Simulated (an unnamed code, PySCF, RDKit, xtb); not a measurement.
# C5H9PSi: which of the isomers drawn lies lowest?, part 2 of 3

A sample of isomers of C5H9PSi is drawn. Aim: find which of them has the lowest free energy at 298.15 K, then its properties. The sample is small against all isomers, and the most stable one of this formula need not be in it.

xtb, the unnamed code and PySCF; isolated molecules.

**6. Ranking at B3LYP/def2-SVP**

| label | spin | r2SCAN-D4/def2-SVP (kcal/mol) | B3LYP/def2-SVP, relaxed (kcal/mol) | time |
| --- | --- | --- | --- | --- |
| c010a | singlet | 0.0 | 0.0 | 18 s |
| c141a | singlet | 9.1 | 9.4 | 42 s |
| c664a | singlet | 15.0 | 15.3 | 25 s |

c010a: Bond lengths: C1–C2 1.503 Å, C2–C3 1.357 Å, C2–C5 1.494 Å, C4–C5 1.351 Å, C3–Si7 1.873 Å, C4–Si7 1.880 Å, P6–Si7 2.290 Å, C1–H8 1.099 Å, C1–H9 1.104 Å, C1–H10 1.104 Å, C3–H11 1.093 Å, Si7–H12 1.494 Å, P6–H13 1.432 Å, P6–H14 1.432 Å, C4–H15 1.092 Å, C5–H16 1.097 Å. Some angles: C1–C2–C3 125.8°, C1–C2–C5 118.8°, C3–C2–C5 115.4°, C2–C3–Si7 107.9°, C2–C5–C4 117.8°, C5–C4–Si7 106.6°, C3–Si7–C4 92.3°, C3–Si7–P6 111.8°, C4–Si7–P6 111.3°, C2–C1–H8 111.8°.

c141a: Bond lengths: C1–C2 1.342 Å, C2–C3 1.506 Å, C3–C4 1.506 Å, C4–C5 1.342 Å, C1–P6 1.832 Å, C5–P6 1.832 Å, P6–Si7 2.292 Å, Si7–H8 1.493 Å, Si7–H9 1.493 Å, Si7–H10 1.493 Å, C1–H11 1.096 Å, C2–H12 1.097 Å, C3–H13 1.109 Å, C3–H14 1.110 Å, C4–H15 1.097 Å, C5–H16 1.096 Å. Some angles: C1–C2–C3 126.6°, C2–C1–P6 125.2°, C2–C3–C4 116.2°, C3–C4–C5 126.6°, C4–C5–P6 125.2°, C1–P6–C5 98.9°, C1–P6–Si7 99.5°, C5–P6–Si7 99.5°, C1–C2–H12 118.3°, C3–C2–H12 115.1°.

c664a: Bond lengths: C1–C2 1.508 Å, C2–C3 1.342 Å, C1–C5 1.508 Å, C4–C5 1.342 Å, C3–P6 1.833 Å, C4–P6 1.833 Å, C1–Si7 1.926 Å, Si7–H8 1.494 Å, Si7–H9 1.494 Å, Si7–H10 1.489 Å, C1–H11 1.106 Å, C2–H12 1.097 Å, C3–H13 1.095 Å, P6–H14 1.436 Å, C4–H15 1.095 Å, C5–H16 1.097 Å. Some angles: C1–C2–C3 125.5°, C2–C1–C5 114.5°, C2–C1–Si7 110.1°, C5–C1–Si7 110.1°, C2–C3–P6 123.7°, C1–C5–C4 125.5°, C5–C4–P6 123.7°, C3–P6–C4 97.6°, C1–C2–H12 115.7°, C3–C2–H12 118.8°.

**7. Harmonic analysis of the finalists**

The lowest few in one piece go on as finalists. In this search the thermal terms come from GFN2-xTB at its own nearest minimum. The first, c010a:

Contents of start.xyz:

```xyz
16
c010a
C      1.262505    -1.690179     0.695480
C      0.654954    -0.430154     0.145388
C     -0.661470    -0.101037     0.182978
C      0.979892     1.695933    -1.002459
C      1.547562     0.571733    -0.512195
P     -2.051538     1.370312    -2.616625
Si    -0.864617     1.555758    -0.666746
H      0.506913    -2.339756     1.159626
H      2.033081    -1.457499     1.451395
H      1.769062    -2.262264    -0.101724
H     -1.407624    -0.758822     0.635186
H     -1.407314     2.640905     0.205655
H     -2.075707     2.782664    -2.850541
H     -3.321078     1.381667    -1.954886
H      1.560240     2.476743    -1.498899
H      2.622908     0.362622    -0.575836
```

Command:

```sh
$ xtb start.xyz --gfn 2 --ohess tight
```

Log (excerpt; [...] marks lines left out):

```text
[...]
         ::                     SUMMARY                     ::
         :::::::::::::::::::::::::::::::::::::::::::::::::::::
         :: total energy             -19.474132351905 Eh    ::
         :: gradient norm              0.000075987740 Eh/a0 ::
         :: HOMO-LUMO gap              2.996107376005 eV    ::
         ::.................................................::
         :: SCC energy               -19.774075024189 Eh    ::
         :: -> isotropic ES            0.017853055931 Eh    ::
         :: -> anisotropic ES          0.003383151034 Eh    ::
         :: -> anisotropic XC          0.009425927548 Eh    ::
         :: -> dispersion             -0.013013813042 Eh    ::
         :: repulsion energy           0.299942672284 Eh    ::
         :: add. restraining           0.000000000000 Eh    ::
         :: total charge               0.000000000000 e     ::
         :::::::::::::::::::::::::::::::::::::::::::::::::::::
[...]
          | TOTAL ENERGY              -19.474132351903 Eh   |
          | TOTAL ENTHALPY            -19.346919060896 Eh   |
          | TOTAL FREE ENERGY         -19.391726825411 Eh   |
          | GRADIENT NORM               0.000075939078 Eh/α |
[...]
```

**8. Thermal terms of the finalists**

As xtb prints them, at 298.15 K, with its own treatment of low modes:

| label | SMILES | spin | lowest mode (cm⁻¹) | zero-point (kcal/mol) | G − E (kcal/mol) |
| --- | --- | --- | --- | --- | --- |
| c010a | CC1=C[Si@H](P)C=C1 | singlet | 63 | 73.4 | 51.7 |
| c141a | [SiH3]P1C=CCC=C1 | singlet | 48 | 73.0 | 51.8 |
| c664a | [SiH3]C1C=CPC=C1 | singlet | 77 | 71.8 | 51.2 |

**9. Energies at the top level**

Single points at CCSD(T)/def2-SVP + MP2/def2-TZVPP - MP2/def2-SVP on the refined geometries decide the order.

c010a, CCSD(T)/def2-SVP:

Contents of input.yaml:

```yaml
crystal:
  periodic: [false, false, false]
  atoms:
    - {symbol: C, position_ang: [1.262505, -1.690179, 0.695480]}
    - {symbol: C, position_ang: [0.654954, -0.430154, 0.145388]}
    - {symbol: C, position_ang: [-0.661470, -0.101037, 0.182978]}
    - {symbol: C, position_ang: [0.979892, 1.695933, -1.002459]}
    - {symbol: C, position_ang: [1.547562, 0.571733, -0.512195]}
    - {symbol: P, position_ang: [-2.051538, 1.370312, -2.616625]}
    - {symbol: Si, position_ang: [-0.864617, 1.555758, -0.666746]}
    - {symbol: H, position_ang: [0.506913, -2.339756, 1.159626]}
    - {symbol: H, position_ang: [2.033081, -1.457499, 1.451395]}
    - {symbol: H, position_ang: [1.769062, -2.262264, -0.101724]}
    - {symbol: H, position_ang: [-1.407624, -0.758822, 0.635186]}
    - {symbol: H, position_ang: [-1.407314, 2.640905, 0.205655]}
    - {symbol: H, position_ang: [-2.075707, 2.782664, -2.850541]}
    - {symbol: H, position_ang: [-3.321078, 1.381667, -1.954886]}
    - {symbol: H, position_ang: [1.560240, 2.476743, -1.498899]}
    - {symbol: H, position_ang: [2.622908, 0.362622, -0.575836]}
basis:
  gaussian:
    orbitals: def2-SVP
correlation:
  method: ccsd_t
  frozen_orbitals: {C: 1, H: 0, P: 5, Si: 5}
```

Command:

```sh
$ dft run input.yaml --threads 4 --pin off --max-ram 7830MiB --events-out events.jsonl --progress --plain --runs-dir runs
```

Log (excerpt; [...] marks lines left out):

```text
Warning: RAYON_NUM_THREADS=4 ignored (pool sized by the plan → 4); use --threads N
Functional definition: HF
  name "HF"
[...]
1527 factors; integrals over basis functions are off by at most 1.3e-3 eV
[...]
mean field -22419.10376099 eV, -823.8868670021 hartree, gradient 2.2e-6 eV, S^2 0.000000; 0 other end points of the search recorded, 0 dependent functions left out; unrestricted orbitals would lower it
15 core orbitals not correlated: weight in the atoms' cores, before any rotation towards them, 1.000 or more for the frozen orbitals, at most 0.000 for the correlated occupied ones
reference -22419.10376099 eV, -823.8868670021 hartree; 19, 19 occupied and 117, 117 virtual orbitals, 1527 factors
second order -23.93413094 eV of doubles, -0.00000000 eV of singles
cycle   1  -25.11624383 eV  change    -1.2e0 eV  update   1.2e-1
[...]
cycle  10  -26.04684901 eV  change    2.7e-5 eV  update   1.8e-5
perturbative correction -1.03853359 eV, -0.0381654053 hartree
Total energy: -22446.18914358 eV, -824.8822364532 hartree
```

Run time: 30 s. Hardware: 4 threads of Arm Neoverse V1, shared host; peak memory 1.3 GiB.

**10. c010a at MP2/def2-TZVPP**

Contents of input.yaml:

```yaml
basis:
  gaussian:
    orbitals: def2-TZVPP
crystal:
  periodic: [false, false, false]
  atoms:
    - symbol: C
      position_ang: [1.262505, -1.690179, 0.695480]
    - symbol: C
      position_ang: [0.654954, -0.430154, 0.145388]
    - symbol: C
      position_ang: [-0.661470, -0.101037, 0.182978]
    - symbol: C
      position_ang: [0.979892, 1.695933, -1.002459]
    - symbol: C
      position_ang: [1.547562, 0.571733, -0.512195]
    - symbol: P
      position_ang: [-2.051538, 1.370312, -2.616625]
    - symbol: Si
      position_ang: [-0.864617, 1.555758, -0.666746]
    - symbol: H
      position_ang: [0.506913, -2.339756, 1.159626]
    - symbol: H
      position_ang: [2.033081, -1.457499, 1.451395]
    - symbol: H
      position_ang: [1.769062, -2.262264, -0.101724]
    - symbol: H
      position_ang: [-1.407624, -0.758822, 0.635186]
    - symbol: H
      position_ang: [-1.407314, 2.640905, 0.205655]
    - symbol: H
      position_ang: [-2.075707, 2.782664, -2.850541]
    - symbol: H
      position_ang: [-3.321078, 1.381667, -1.954886]
    - symbol: H
      position_ang: [1.560240, 2.476743, -1.498899]
    - symbol: H
      position_ang: [2.622908, 0.362622, -0.575836]
correlation:
  method: mp2
  frozen_orbitals: {C: 1, H: 0, P: 5, Si: 5}
```

Command:

```sh
$ dft run input.yaml --threads 4 --pin off --max-ram 7830MiB --events-out events.jsonl --progress --plain --runs-dir runs
```

Log (excerpt; [...] marks lines left out):

```text
Warning: RAYON_NUM_THREADS=4 ignored (pool sized by the plan → 4); use --threads N
Functional definition: HF
  name "HF"
[...]
2139 factors; integrals over basis functions are off by at most 9.8e-4 eV
[...]
mean field -22430.87248281 eV, -824.3193595518 hartree, gradient 1.5e-6 eV, S^2 0.000000; 0 other end points of the search recorded, 0 dependent functions left out; unrestricted orbitals would lower it
15 core orbitals not correlated: weight in the atoms' cores, before any rotation towards them, 1.000 or more for the frozen orbitals, at most 0.000 for the correlated occupied ones
reference -22430.87248281 eV, -824.3193595518 hartree; 19, 19 occupied and 331, 331 virtual orbitals, 2139 factors
second order -29.40555401 eV of doubles, -0.00000000 eV of singles
Total energy: -22460.27803682 eV, -825.3999937300 hartree
```

It took 13 s on 4 threads of Arm Neoverse V1, shared host; peak memory 1.4 GiB.

**11. c141a at CCSD(T)/def2-SVP**

Contents of input.yaml:

```yaml
crystal:
  periodic: [false, false, false]
  atoms:
    - {symbol: C, position_ang: [-0.049091, -0.877118, -1.323747]}
    - {symbol: C, position_ang: [1.223249, -0.509986, -1.539581]}
    - {symbol: C, position_ang: [1.793342, 0.877499, -1.403235]}
    - {symbol: C, position_ang: [0.863867, 1.926947, -0.852383]}
    - {symbol: C, position_ang: [-0.440248, 1.775255, -0.575806]}
    - {symbol: P, position_ang: [-1.420078, 0.263913, -0.907871]}
    - {symbol: Si, position_ang: [-1.830092, -0.403784, 1.246037]}
    - {symbol: H, position_ang: [-2.798328, 0.555328, 1.856807]}
    - {symbol: H, position_ang: [-0.596416, -0.459313, 2.085114]}
    - {symbol: H, position_ang: [-2.458852, -1.757810, 1.204602]}
    - {symbol: H, position_ang: [-0.331822, -1.925016, -1.475418]}
    - {symbol: H, position_ang: [1.939412, -1.279218, -1.854892]}
    - {symbol: H, position_ang: [2.704377, 0.834156, -0.773084]}
    - {symbol: H, position_ang: [2.177487, 1.212286, -2.389560]}
    - {symbol: H, position_ang: [1.321911, 2.907988, -0.674109]}
    - {symbol: H, position_ang: [-1.003945, 2.632395, -0.190336]}
basis:
  gaussian: {orbitals: def2-SVP}
magnetization: {spin_polarized: false}
correlation: {method: ccsd_t, frozen_orbitals: {C: 1, H: 0, P: 5, Si: 5}}
```

Command:

```sh
$ dft run input.yaml --threads 4 --pin off --max-ram 7830MiB --events-out events.jsonl --progress --plain --runs-dir runs
```

Log (excerpt; [...] marks lines left out):

```text
Warning: RAYON_NUM_THREADS=4 ignored (pool sized by the plan → 4); use --threads N
Functional definition: HF
  name "HF"
[...]
1524 factors; integrals over basis functions are off by at most 1.3e-3 eV
[...]
mean field -22418.69226245 eV, -823.8717447098 hartree, gradient 9.6e-7 eV, S^2 0.000000; 0 other end points of the search recorded, 0 dependent functions left out; unrestricted orbitals would lower it
15 core orbitals not correlated: weight in the atoms' cores, before any rotation towards them, 1.000 or more for the frozen orbitals, at most 0.000 for the correlated occupied ones
reference -22418.69226245 eV, -823.8717447098 hartree; 19, 19 occupied and 117, 117 virtual orbitals, 1524 factors
second order -23.87819342 eV of doubles, -0.00000000 eV of singles
cycle   1  -25.07753420 eV  change    -1.2e0 eV  update   1.2e-1
[...]
cycle   9  -26.02603074 eV  change    9.4e-6 eV  update   2.3e-5
perturbative correction -1.03363560 eV, -0.0379854077 hartree
Total energy: -22445.75192880 eV, -824.8661691062 hartree
```

It took 29 s on 4 threads of Arm Neoverse V1, shared host; peak memory 1.3 GiB.

For c010a, c141a, c664a the log finds that unrestricted Hartree-Fock orbitals lie lower, a sign to watch the closed-shell reference there.

**12. The ranking**

Energies in kcal/mol from c010a; G adds the thermal terms to the CCSD(T)/def2-SVP + MP2/def2-TZVPP - MP2/def2-SVP energy. The columns left of the relaxed level are at the tight-binding geometries.

| label | SMILES | spin | GFN2-xTB | HF/STO-3G | r2SCAN-D4/def2-SVP | B3LYP/def2-SVP | HF/def2-SVP | MP2/def2-SVP | CCSD(T)/def2-SVP + MP2/def2-TZVPP - MP2/def2-SVP | G | share at equilibrium | T1 |
| --- | --- | --- | --- | --- | --- | --- | --- | --- | --- | --- | --- | --- |
| c010a | CC1=C[Si@H](P)C=C1 | singlet | 0.0 | 0.0 | 0.0 | 0.0 | 0.0 | 0.0 | 0.0 | 0.0 | 100.0 % | 0.012 |
| c141a | [SiH3]P1C=CCC=C1 | singlet | -10.6 | 1.8 | 9.1 | 9.4 | 9.5 | 10.8 | 10.4 | 10.5 | < 0.1 % | 0.012 |
| c664a | [SiH3]C1C=CPC=C1 | singlet | -6.1 | 9.2 | 15.0 | 15.3 | 15.2 | 14.4 | 14.9 | 14.3 | < 0.1 % | 0.012 |

Lowest found: c010a, `CC1=C[Si@H](P)C=C1`, a singlet. Bond lengths: C1–C2 1.503 Å, C2–C3 1.357 Å, C2–C5 1.494 Å, C4–C5 1.351 Å, C3–Si7 1.873 Å, C4–Si7 1.880 Å, P6–Si7 2.290 Å, C1–H8 1.099 Å, C1–H9 1.104 Å, C1–H10 1.104 Å, C3–H11 1.093 Å, Si7–H12 1.494 Å, P6–H13 1.432 Å, P6–H14 1.432 Å, C4–H15 1.092 Å, C5–H16 1.097 Å. Some angles: C1–C2–C3 125.8°, C1–C2–C5 118.8°, C3–C2–C5 115.4°, C2–C3–Si7 107.9°, C2–C5–C4 117.8°, C5–C4–Si7 106.6°, C3–Si7–C4 92.3°, C3–Si7–P6 111.8°, C4–Si7–P6 111.3°, C2–C1–H8 111.8°.

```xyz
16

C     1.2625   -1.6902    0.6955
C     0.6550   -0.4302    0.1454
C    -0.6615   -0.1010    0.1830
C     0.9799    1.6959   -1.0025
C     1.5476    0.5717   -0.5122
P    -2.0515    1.3703   -2.6166
Si   -0.8646    1.5558   -0.6667
H     0.5069   -2.3398    1.1596
H     2.0331   -1.4575    1.4514
H     1.7691   -2.2623   -0.1017
H    -1.4076   -0.7588    0.6352
H    -1.4073    2.6409    0.2057
H    -2.0757    2.7827   -2.8505
H    -3.3211    1.3817   -1.9549
H     1.5602    2.4767   -1.4989
H     2.6229    0.3626   -0.5758
```

**13. Density, orbitals and dipole (PBE0/def2-SVPD)**

Contents of input.yaml:

```yaml
crystal:
  periodic: [false, false, false]
  atoms:
    - {symbol: C, position_ang: [1.262505, -1.690179, 0.695480]}
    - {symbol: C, position_ang: [0.654954, -0.430154, 0.145388]}
    - {symbol: C, position_ang: [-0.661470, -0.101037, 0.182978]}
    - {symbol: C, position_ang: [0.979892, 1.695933, -1.002459]}
    - {symbol: C, position_ang: [1.547562, 0.571733, -0.512195]}
    - {symbol: P, position_ang: [-2.051538, 1.370312, -2.616625]}
    - {symbol: Si, position_ang: [-0.864617, 1.555758, -0.666746]}
    - {symbol: H, position_ang: [0.506913, -2.339756, 1.159626]}
    - {symbol: H, position_ang: [2.033081, -1.457499, 1.451395]}
    - {symbol: H, position_ang: [1.769062, -2.262264, -0.101724]}
    - {symbol: H, position_ang: [-1.407624, -0.758822, 0.635186]}
    - {symbol: H, position_ang: [-1.407314, 2.640905, 0.205655]}
    - {symbol: H, position_ang: [-2.075707, 2.782664, -2.850541]}
    - {symbol: H, position_ang: [-3.321078, 1.381667, -1.954886]}
    - {symbol: H, position_ang: [1.560240, 2.476743, -1.498899]}
    - {symbol: H, position_ang: [2.622908, 0.362622, -0.575836]}
basis:
  gaussian:
    orbitals: def2-SVPD
hamiltonian:
  xc: pbe0
output: {forces: true, orbitals: {seedname: orbitals}}
total_charge: 0
```

Command:

```sh
$ dft run input.yaml --threads 4 --pin off --max-ram 7830MiB --events-out events.jsonl --progress --plain --runs-dir runs
```

Log (excerpt; [...] marks lines left out):

```text
Warning: RAYON_NUM_THREADS=4 ignored (pool sized by the plan → 4); use --threads N
Functional definition: PBE0
  name "PBE0"
[...]
1911 factors; their error is unknown
[...]
mean field -22475.42996451 eV, -825.9568168021 hartree, gradient 6.5e-5 eV, S^2 0.000000; 0 other end points of the search recorded, 0 dependent functions left out
[...]
reference -22475.43000724 eV, -825.9568183726 hartree; 34, 34 occupied and 186, 186 virtual orbitals, 1911 factors
[...]
Atom 11 at    -1.407314     2.640905     0.205655 Å, force    -0.006708     0.014524     0.014102 eV/Å
Atom 12 at    -2.075707     2.782664    -2.850541 Å, force    -0.004864    -0.025920     0.014380 eV/Å
Atom 13 at    -3.321078     1.381667    -1.954886 Å, force     0.026224     0.010086    -0.007823 eV/Å
Atom 14 at     1.560240     2.476743    -1.498899 Å, force    -0.032929    -0.053266     0.030036 eV/Å
Atom 15 at     2.622908     0.362622    -0.575836 Å, force    -0.056715     0.014950     0.002744 eV/Å
Dipole moment:     0.158165    -0.075633     0.170651 e Å
```

It took 6.9 s on 4 threads of Arm Neoverse V1, shared host; peak memory 0.78 GiB.

(Continued in part 3 of 3.)
